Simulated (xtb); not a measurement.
# GFN2-xTB (GBSA methanol, reference state bar1M) run of doublet C2H6O2Si−

Aim: a geometry optimisation of doublet C2H6O2Si−. The job is set up through a Python script.

The results are computed with xtb 6.7.1.

3 further runs of the same task are left out: 1 that didn't finish, 2 set aside as unsound or not needed.

**1. The system as given**

C2H6O2Si−: 11 atoms, total charge -1, spin state doublet. As SMILES of the parent species, `CC(=O)O[SiH3]`. Geometry: embedded from SMILES. This is one conformer, not always the lowest. That shape belongs to the parent species and isn't relaxed for this state. The run starts from this shape.

Bond lengths: C1–C2 1.505 Å, C2–O3 1.260 Å, C2–O4 1.392 Å, O4–Si5 1.752 Å, C1–H6 1.101 Å, C1–H7 1.115 Å, C1–H8 1.099 Å, Si5–H9 1.479 Å, Si5–H10 1.463 Å, Si5–H11 1.479 Å. Some angles: C1–C2–O3 116.8°, C1–C2–O4 120.2°, O3–C2–O4 123.0°, C2–O4–Si5 119.7°, C2–C1–H6 107.6°, C2–C1–H7 104.1°, C2–C1–H8 111.6°, O4–Si5–H9 111.7°, O4–Si5–H10 112.1°, O4–Si5–H11 111.8°.

**2. A structure relaxation at GFN2-xTB (GBSA methanol, reference state bar1M)**

File detailed.inp:

```
$opt
   exact rf
   microcycle=5
   hessian=old
$end
```

File embedded.xyz:

```xyz
11

C     -2.061261   -0.095761   -0.118605
C     -0.603650   -0.136995    0.255183
O     -0.325855   -0.539006    1.416845
O      0.365602    0.257323   -0.663005
Si     2.058074    0.203985   -0.213668
H     -2.319373   -1.072026   -0.557316
H     -2.587429    0.050916    0.853116
H     -2.282254    0.741470   -0.795431
H      2.884034    1.063281   -1.090010
H      2.597484   -1.155225   -0.256582
H      2.274628    0.682037    1.169474
```

File job.py:

```python
import subprocess
from rdkit import Chem
from rdkit.Chem import AllChem

mol = Chem.AddHs(Chem.MolFromSmiles("CC(=O)O[SiH3]"))
AllChem.EmbedMolecule(mol, randomSeed=924)
Chem.MolToXYZFile(mol, "embedded.xyz")
run = subprocess.run(["xtb", "embedded.xyz", "-o", "vtight", "--norestart", "--input", "detailed.inp", "--gbsa", "methanol", "bar1M", "-c", "-1", "-u", "1", "--parallel", "1"], capture_output=True, text=True)
print(run.stdout)
```

Command:

```bash
$ python job.py
```

Output:

```text
* xtb version 6.7.1
[...]
      * Solvation model:               GBSA
        Solvent                        methanol
[...]
        Solvent mass                       3.2040E+01 g/mol
[...]
          :  # basis functions                  32          :
[...]
          :  # electrons                        31          :
[...]
          :  Hamiltonian                  GFN2-xTB          :
[...]
          :  net charge                         -1          :
          :  unpaired electrons                  1          :
[...]
   *** convergence criteria satisfied after 17 iterations ***
[...]
   *** GEOMETRY OPTIMIZATION CONVERGED AFTER 40 ITERATIONS ***
[...]
   *** convergence criteria satisfied after 3 iterations ***
[...]
         ::                     SUMMARY                     ::
         :::::::::::::::::::::::::::::::::::::::::::::::::::::
         :: total energy             -17.496446395380 Eh    ::
         :: w/o Gsasa/hb/shift       -17.494465114745 Eh    ::
         :: gradient norm              0.000109941581 Eh/a0 ::
         :: HOMO-LUMO gap              1.652318323034 eV    ::
         ::.................................................::
         :: SCC energy               -17.628114303083 Eh    ::
         :: -> isotropic ES            0.218203464982 Eh    ::
         :: -> anisotropic ES         -0.001995429535 Eh    ::
         :: -> anisotropic XC         -0.000071101929 Eh    ::
         :: -> dispersion             -0.007246599839 Eh    ::
         :: -> Gsolv                  -0.099963107933 Eh    ::
         ::    -> Gelec               -0.097981827298 Eh    ::
         ::    -> Gsasa               -0.005770315365 Eh    ::
         ::    -> Ghb                 -0.002599141129 Eh    ::
         ::    -> Gshift               0.006388175859 Eh    ::
[...]
        16        1.0000           -0.2020145              -5.4971 (HOMO)
        17                         -0.1412929              -3.8448 (LUMO)
[...]
     #   Z          covCN         q      C6AA      α(0)
     1   6          3.749    -0.100    22.484     6.763
     2   6          2.736     0.161    24.509     8.105
     3   8          0.855    -0.713    29.062     7.228
     4   8          1.620    -0.441    21.674     6.284
     5  14          3.572     0.505    98.455    19.085
     6   1          0.923     0.001     3.038     2.726
     7   1          0.925     0.022     2.709     2.574
     8   1          0.925     0.019     2.749     2.593
     9   1          0.918    -0.147     7.542     4.295
    10   1          0.914    -0.153     7.849     4.382
    11   1          0.914    -0.153     7.850     4.382
[...]
          | TOTAL ENERGY              -17.496446395380 Eh   |
          | GRADIENT NORM               0.000109941581 Eh/α |
          | HOMO-LUMO GAP               1.652318323034 eV   |
           -------------------------------------------------
[...]
```

It also wrote xtbopt.xyz:

```text
11
 energy: -17.496446395380 gnorm: 0.000109941581 xtb: 6.7.1 (unknown-commit)
C           -1.90961502974964       -0.12638497622233       -0.16884623298156
C           -0.66370950849902        0.20701911170157        0.62581565800618
O           -0.35908727363492       -0.39698066655498        1.72883108453118
O            0.38897518880523        0.57212799253344       -0.24639422175967
Si           1.94005332113396        0.15870319439749       -0.20154910951915
H           -1.78923154845981       -1.05206221197721       -0.75281113787731
H           -2.73983656339223       -0.25959836511749        0.52114025805276
H           -2.12927005394864        0.68553382397779       -0.86155249972253
H            2.44724574448977        0.99651037607628       -1.28883001038100
H            2.23554257690498       -1.26911231114471       -0.44613551252355
H            2.57893314635031        0.48424303233009        1.09033272417451
```

Wall time 0.39 s (1 thread of Arm Neoverse V1, shared host).

Step by step:

```csv
step,energy from the first frame kept (eV)
0,0.0000
2,-0.4838
4,-0.5575
6,-0.5871
8,-0.5971
10,-0.6000
12,-0.6016
14,-0.6034
16,-0.6045
18,-0.6049
20,-0.6052
22,-0.6053
24,-0.6055
26,-0.6055
28,-0.6056
30,-0.6056
32,-0.6056
34,-0.6057
36,-0.6057
38,-0.6057
39,-0.6057
```

After the run. Bond lengths: C1–C2 1.515 Å, C2–O3 1.294 Å, C2–O4 1.415 Å, O4–Si5 1.606 Å, C1–H6 1.101 Å, C1–H7 1.088 Å, C1–H8 1.090 Å, Si5–H9 1.463 Å, Si5–H10 1.478 Å, Si5–H11 1.478 Å. Some angles: C1–C2–O3 122.6°, C1–C2–O4 110.2°, O3–C2–O4 118.1°, C2–O4–Si5 129.4°, C2–C1–H6 111.9°, C2–C1–H7 108.8°, C2–C1–H8 109.6°, O4–Si5–H9 99.6°, O4–Si5–H10 115.9°, O4–Si5–H11 112.7°.

**3. Results**

Level: GFN2-xTB (GBSA methanol, reference state bar1M).

| quantity | value |
| --- | --- |
| total energy at the end | -17.49645 Eh |
| HOMO energy (partly filled) | -5.50 eV |
| LUMO energy | -3.84 eV |
| dispersion energy | -19.03 kJ/mol |
| solvent term in the energy | -262.5 kJ/mol |
| mean polarisability (D4 model) | 68.4 bohr³ |

In words: At the final geometry: Bond lengths: C1–C2 1.515 Å, C2–O3 1.294 Å, C2–O4 1.415 Å, O4–Si5 1.606 Å, C1–H6 1.101 Å, C1–H7 1.088 Å, C1–H8 1.090 Å, Si5–H9 1.463 Å, Si5–H10 1.478 Å, Si5–H11 1.478 Å. Some angles: C1–C2–O3 122.6°, C1–C2–O4 110.2°, O3–C2–O4 118.1°, C2–O4–Si5 129.4°, C2–C1–H6 111.9°, C2–C1–H7 108.8°, C2–C1–H8 109.6°, O4–Si5–H9 99.6°, O4–Si5–H10 115.9°, O4–Si5–H11 112.7°. The optimisation took 40 steps and changed the energy by -0.606 eV. Mulliken charges run from -0.71 on O3 to +0.50 on Si5.
